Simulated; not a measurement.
# AlTlO2 (I-III-VI2 or I-V-VI2 ordering on rocksalt lattice): independent-particle optics, part 2 of 2

Aim: the dielectric function of AlTlO2 (I-III-VI2 or I-V-VI2 ordering on rocksalt lattice) in the independent-particle picture, and how it depends on the functional. Plan: optics with PBE on 8×8×6; optics with r2SCAN on 8×8×6; optics with LDA on 8×8×6.

Plane waves, PAW; no local fields, no excitons; no spin-orbit coupling unless a run is so named. The steps go on from the part before.

## 4. Optics, LDA

input.yaml

```yaml
crystal:
  lattice:
    - [3.394971646, 0.0, 0.0]
    - [0.0, 3.394971646, 0.0]
    - [0.0, 0.0, 4.8915014821]
  atoms:
    - { symbol: Tl, position: [0.0, 0.0, 0.0] }
    - { symbol: O, position: [0.0, 0.0, 0.5] }
    - { symbol: Al, position: [0.5, 0.5, 0.5] }
    - { symbol: O, position: [0.5, 0.5, 0.0] }
kpoints:
  mp_grid: { grid: [8, 8, 6] }
hamiltonian:
  xc: lda
scf:
  occupations: { method: fermi_dirac, width: 0.02 }
output:
  optics: { e_range: [0, 12], de: 0.05, sigma: 0.1, bands: auto }
```

Launch:

```console
$ dft run input.yaml --threads 4 --pin off --max-ram 3686MiB --backend cpu --events-out ev --progress --plain --runs-dir out
```

Output:

```text
Warning: RAYON_NUM_THREADS=4 ignored (pool sized by the plan → 4); use --threads N
Engine: dft, x86_64-unknown-linux-gnu
Pseudopotentials: kind: paw
Pseudopotential: Tl, paw, valence charge 13, recommended cutoff 420 eV (normal), Tl.paw
Pseudopotential: O, paw, valence charge 6, recommended cutoff 420 eV (normal), O.paw
Pseudopotential: Al, paw, valence charge 3, recommended cutoff 420 eV (normal), Al.paw
Functional definition: SPW92
  exchange = slater_x
  correlation = pw_c
Crystal: 4 atoms, lattice volume = 56.379 Å³
Basis set: ecut = 420 eV, 1093 PW (Γ)
Bands: 18, of which v1, the nominal top of the filled ones, is band 14 counted from 1 (13 counted from 0)
Symmetry: 16 space group operations
Space group: P4/mmm (ITA 123), of the structure as read, at distance tolerance 3.8e-5 Å
k-points: 60 of 384
Non-local potential: Tl, projectors of the file, l = 0: 2, l = 1: 2, l = 2: 2, l = 3: 1
Non-local potential: O, projectors of the file, l = 0: 2, l = 1: 2, l = 2: 1
Non-local potential: Al, projectors of the file, l = 0: 2, l = 1: 2, l = 2: 1
PAW form: soft (Blöchl's): semilocal exchange-correlation on the pseudo side does not see the compensation charge
PAW frozen core: Tl, regenerated for the run's functional, and the local potential with it (the file was generated under x = pbe(κ = 0.804, μ = 0.2195149727645171), c = pbe(β = 0.06672455060314922))
PAW frozen core: O, regenerated for the run's functional, and the local potential with it (the file was generated under x = pbe(κ = 0.804, μ = 0.2195149727645171), c = pbe(β = 0.06672455060314922))
PAW frozen core: Al, regenerated for the run's functional, and the local potential with it (the file was generated under x = pbe(κ = 0.804, μ = 0.2195149727645171), c = pbe(β = 0.06672455060314922))
PAW one-centre angular grid: Tl, 590 points (default); XC on 64 Gauss nodes
PAW one-centre angular grid: O, 110 points (default); XC on 64 Gauss nodes
PAW one-centre angular grid: Al, 110 points (default); XC on 64 Gauss nodes
Initial density: superposition of atomic densities (neutral atoms: chi_scale 0, normalization atom), corrected by the library's trained network
Initial wavefunctions: pseudopotential atomic-orbital guess
Functional: x = slater, c = lda
SCF iter   1: F=—  HF=-12767.746376 eV  |F-HF|=—  |Δ(HF+E_count)|=         —  Δρ=1.29e-2  dr2=8.25e-2  ethr=1.77e-3  ⟨swp⟩=6.2  Hψ=5459  notcnv=0
preconditioner: auto → Kerker (q_TF=auto, 2.428 Å⁻¹)  [metal: Δε(μ)=0.041 eV  Ē_g=12.205 eV  σ=0.020 eV  W_gap=0.39  n_scr=14 (ndim 8)  ℏωp=26.2 eV  f_vac=0.000  D(μ)=2.15/eV (n_scr^D=20)]
SCF iter   2: F=—  HF=-12767.732016 eV  |F-HF|=—  |Δ(HF+E_count)|=   1.44e-2  Δρ=5.15e-3  dr2=1.48e-2  ethr=2.95e-4  ⟨swp⟩=2.0  Hψ=1747  notcnv=0  defer=6
SCF iter   3: F=—  HF=-12767.728592 eV  |F-HF|=—  |Δ(HF+E_count)|=   3.42e-3  Δρ=9.58e-4  dr2=7.50e-4  ethr=5.28e-5  ⟨swp⟩=2.1  Hψ=1618  notcnv=0  defer=8
SCF iter   4: F=—  HF=-12767.728371 eV  |F-HF|=—  |Δ(HF+E_count)|=   2.21e-4  Δρ=1.47e-4  dr2=2.75e-5  ethr=2.68e-6  ⟨swp⟩=2.2  Hψ=1539  notcnv=0  defer=8
SCF iter   5: F=—  HF=-12767.728363 eV  |F-HF|=—  |Δ(HF+E_count)|=   8.41e-6  Δρ=4.89e-5  dr2=3.08e-6  ethr=9.84e-8  ⟨swp⟩=2.5  Hψ=1726  notcnv=0  defer=8
SCF iter   6: F=—  HF=-12767.728362 eV  |F-HF|=—  |Δ(HF+E_count)|=   8.70e-7  Δρ=1.05e-5  dr2=1.59e-7  ethr=1.10e-8  ⟨swp⟩=1.1  Hψ=1085  notcnv=0  defer=8
SCF iter   7: F=—  HF=-12767.728362 eV  |F-HF|=—  |Δ(HF+E_count)|=   3.98e-8  Δρ=4.15e-6  dr2=1.67e-8  ethr=5.69e-10  ⟨swp⟩=2.5  Hψ=1872  notcnv=0  defer=8
SCF iter   8: F=—  HF=-12767.728362 eV  |F-HF|=—  |Δ(HF+E_count)|=   3.60e-9  Δρ=1.26e-6  dr2=9.11e-10  ethr=5.96e-11  ⟨swp⟩=2.4  Hψ=1839  notcnv=0  defer=8
SCF iter   9: F=—  HF=-12767.728362 eV  |F-HF|=—  |Δ(HF+E_count)|=  2.78e-10  Δρ=2.59e-7  dr2=5.12e-11  ethr=3.25e-12  ⟨swp⟩=2.6  Hψ=1787  notcnv=0  defer=8
SCF iter  10: F=-12767.728362 eV  HF=-12767.728362 eV  |F-HF|=7.28e-12  |Δ(HF+E_count)|=  9.09e-12  Δρ=6.14e-8  dr2=2.88e-12  ethr=1.00e-12  ⟨swp⟩=3.2  Hψ=2366  notcnv=0
the search or the solves at the SCF's close seem to have found levels that the self-consistency loop had missed (the run counts 1). By its estimate they hold under 1e-12 electrons; where the run keeps them, the occupations were computed again with them
SCF 1 converged in 10 iterations: F = -12767.728362 eV  dr2 = 2.88e-12
NSCF: frozen V_eff on 60 k-points
Optics k sum: 0 of 60 k-points
[...]
output.optics: what the bands over the 69 summed would add to eps1, eps2 and the energy-loss function is held between a lower and an upper bound (8 Lanczos steps). eps1, eps2 and their loss function (loss_summed_bands) are given on every row as the summed bands alone make them. Along an axis, on a row where the two bounds hold the loss function to about 1 % of the greater of itself and 0.5 % of |1/eps|, its cell (loss_completed) is given, with the completed eps1 and eps2 that it is formed of (a cell that is left empty reads nan in the table and null in the record). The two bounds hold it so along every axis on all 240 rows up to 12.000 eV. The run works to bound the rows up to 34.019 eV and no higher ones: a peak of the loss function over that energy may be left empty with no warning. To have the run work for it, set output.optics.bands.spectra_wanted_up_to to a higher energy. perfect_screening_sum, loss_f_sum_n_eff and, beside carriers, perfect_screening_limit are those of loss_summed_bands: over the bounded function the two sums would run over rows that are not all bounded, and lack what the bands left out lay past the top of the energy grid. Bounded is said of the bands left out alone, which are those that the basis at basis.ecutwfc holds: it says nothing of that cutoff, of the k-point mesh, of what the sum inside its cells errs by (eps2_relative_error), of the factors of all_electron_strengths, nor of how far the SCF is converged. The bands left out are taken at the k-points, and what their mean over the points' cells stands off that by is in neither bound: the run's estimate of it, which the test of a row counts in, is 0.37 % of |eps| at the most among the values given; where the mean stood off by over 0.5 % the points' spread read 0.1 to 3 times that
SCF converged after 10 iterations
Free energy (F): -12767.728362 eV
Harris-Foulkes:  -12767.728362 eV  (|F-HF|=7.28e-12)
Internal energy: -12767.725499 eV  (E = F + TS)
E sigma→0 (E₀):  -12767.726930 eV
Entropy (-TS):   -0.002863 eV (-0.716 meV/atom)
Fermi energy:    9.859142 eV
--- Per-component energies (eV) ---
  E_band       = 22.821508
  E_kinetic    = 701.869339
  E_local      = -1682.291007  (includes V_loc(G=0)·N_el)
  E_nonlocal   = 432.754795
  E_hartree    = 641.008643
  E_xc         = -411.044015
  E_vxc        = -356.229027  (∫ρ·V_xc dr)
  E_paw        = -10606.627544  (= ΣΔE_a)
  E_vpaw       = -355.304631  (= ΣTr[D̂ρ^β])
  E_aug_tail   = 0.004703  (compensation charges beyond the density's cutoff)
  E_ewald      = -1843.508411
  E_core_change = 0.107999  (= ΣΔE_core)
  E_smearing   = -0.002863  (= −TS)
  E_closure    = 0.000000  (closes the sum)
  Σ components = -12767.728362   (vs F -12767.728362, Δ=0.00e0)
--- Band table (eV; the first three rows and the last of 60) ---
  k-point 0: bands = ["-9.5208", "-8.8093", "-1.8150", "-1.2657", "-1.2657", "-1.1673", "-0.9028", "2.8915", "4.5735", "4.9790", "4.9790", "5.9791", "5.9791", "6.0794", "7.5803", "14.2624", "15.0678", "17.4012"]
  k-point 1: bands = ["-9.4614", "-8.8393", "-1.8143", "-1.2754", "-1.2754", "-1.1672", "-1.0929", "2.8890", "4.1324", "5.0592", "5.0592", "5.9256", "5.9256", "6.8132", "7.9605", "14.0508", "15.0753", "17.3778"]
  k-point 2: bands = ["-9.3098", "-8.9311", "-1.8129", "-1.4438", "-1.2946", "-1.2946", "-1.1669", "2.9305", "3.5703", "5.2684", "5.2684", "5.7699", "5.7699", "8.0525", "8.7229", "13.7318", "15.0911", "16.6730"]
  k-point 59: bands = ["-8.8257", "-8.5744", "-1.5825", "-1.5825", "-1.5298", "-0.9047", "-0.5345", "3.8391", "3.8391", "3.9622", "3.9622", "4.1091", "4.2794", "9.7463", "10.2662", "14.2140", "14.3500", "14.3500"]
```

Run time: 57 s. Hardware: 4 threads of Intel Xeon 6975P-C (Granite Rapids), shared host; peak memory 0.99 GiB.

optics.tsv begins:

```
# eps2_relative_error = 0.0006
# drude_weight_relative_error = 0.0177
# drude_damping_ev = 0e0
# drude_plasma_energy_squared_ev2(xx yy zz xy xz yz) = 35.925281 35.925281 30.562949 0.000000 0.000000 0.000000
# drude_plasma_energy_ev(xx yy zz) = 5.993770 5.993770 5.528377
# f_sum_n_eff(xx yy zz) = 26.896868 26.896868 26.927408 of n_electrons = 28.000000
# n_bands = 69
# n_bands_set_by = photon_energy
# valid_up_to_ev = 45.715920
```

The dielectric function from optics.tsv (yy equals xx), one row in 15 (narrow peaks fall between the rows):

```csv
E (eV),ε₂ xx,ε₂ zz,ε₁ xx,ε₁ zz
0.05,0.18,52.89,-14356.00,-12146.00
0.80,3.63,0.28,-56.69,-43.67
1.55,0.12,0.02,-10.05,-6.77
2.30,0.01,0.02,0.02,1.51
3.05,2.29,3.08,5.34,7.48
3.80,6.01,7.05,5.51,4.49
4.55,7.42,6.41,2.58,3.42
5.30,6.18,7.00,0.43,1.00
6.05,4.63,5.59,1.30,2.00
6.80,4.03,4.08,0.64,0.63
7.55,3.15,3.85,0.60,0.61
8.30,2.98,3.20,1.00,0.30
9.05,3.17,2.73,2.21,1.86
9.80,6.25,4.90,1.69,1.92
10.55,3.83,5.78,-1.78,-1.90
11.30,2.58,2.17,-1.98,-1.84
```

Tallest peaks of ε₂ (mean of the periodic axes): 24.1 at 0.10 eV, 12.1 at 0.55 eV, 7.3 at 4.30 eV. The bands are partly filled, so the low end hangs on the mesh and the damping.

## 5. The levels side by side

```tsv
level	mesh	tallest peak of ε₂	time
PBE	8×8×6	16.9 at 0.10 eV	62 s
r2SCAN	8×8×6	20.9 at 0.15 eV	66 s
LDA	8×8×6	24.1 at 0.10 eV	57 s
```

## 6. Outcome

What follows sums up all 2 parts.

| quantity | value |
| --- | --- |
| tallest peak of ε₂, PBE | 16.9 at 0.10 eV |
| tallest peak of ε₂, r2SCAN | 20.9 at 0.15 eV |
| tallest peak of ε₂, LDA | 24.1 at 0.10 eV |

The bands overlap (by 3.1 to 3.2 eV on the mesh), so no ε∞ is quoted there; free carriers add a Drude term, which without damping shows in ε₁ alone. For such bands the peaks and the Drude weight on a 8×8×6 mesh aren't converged.
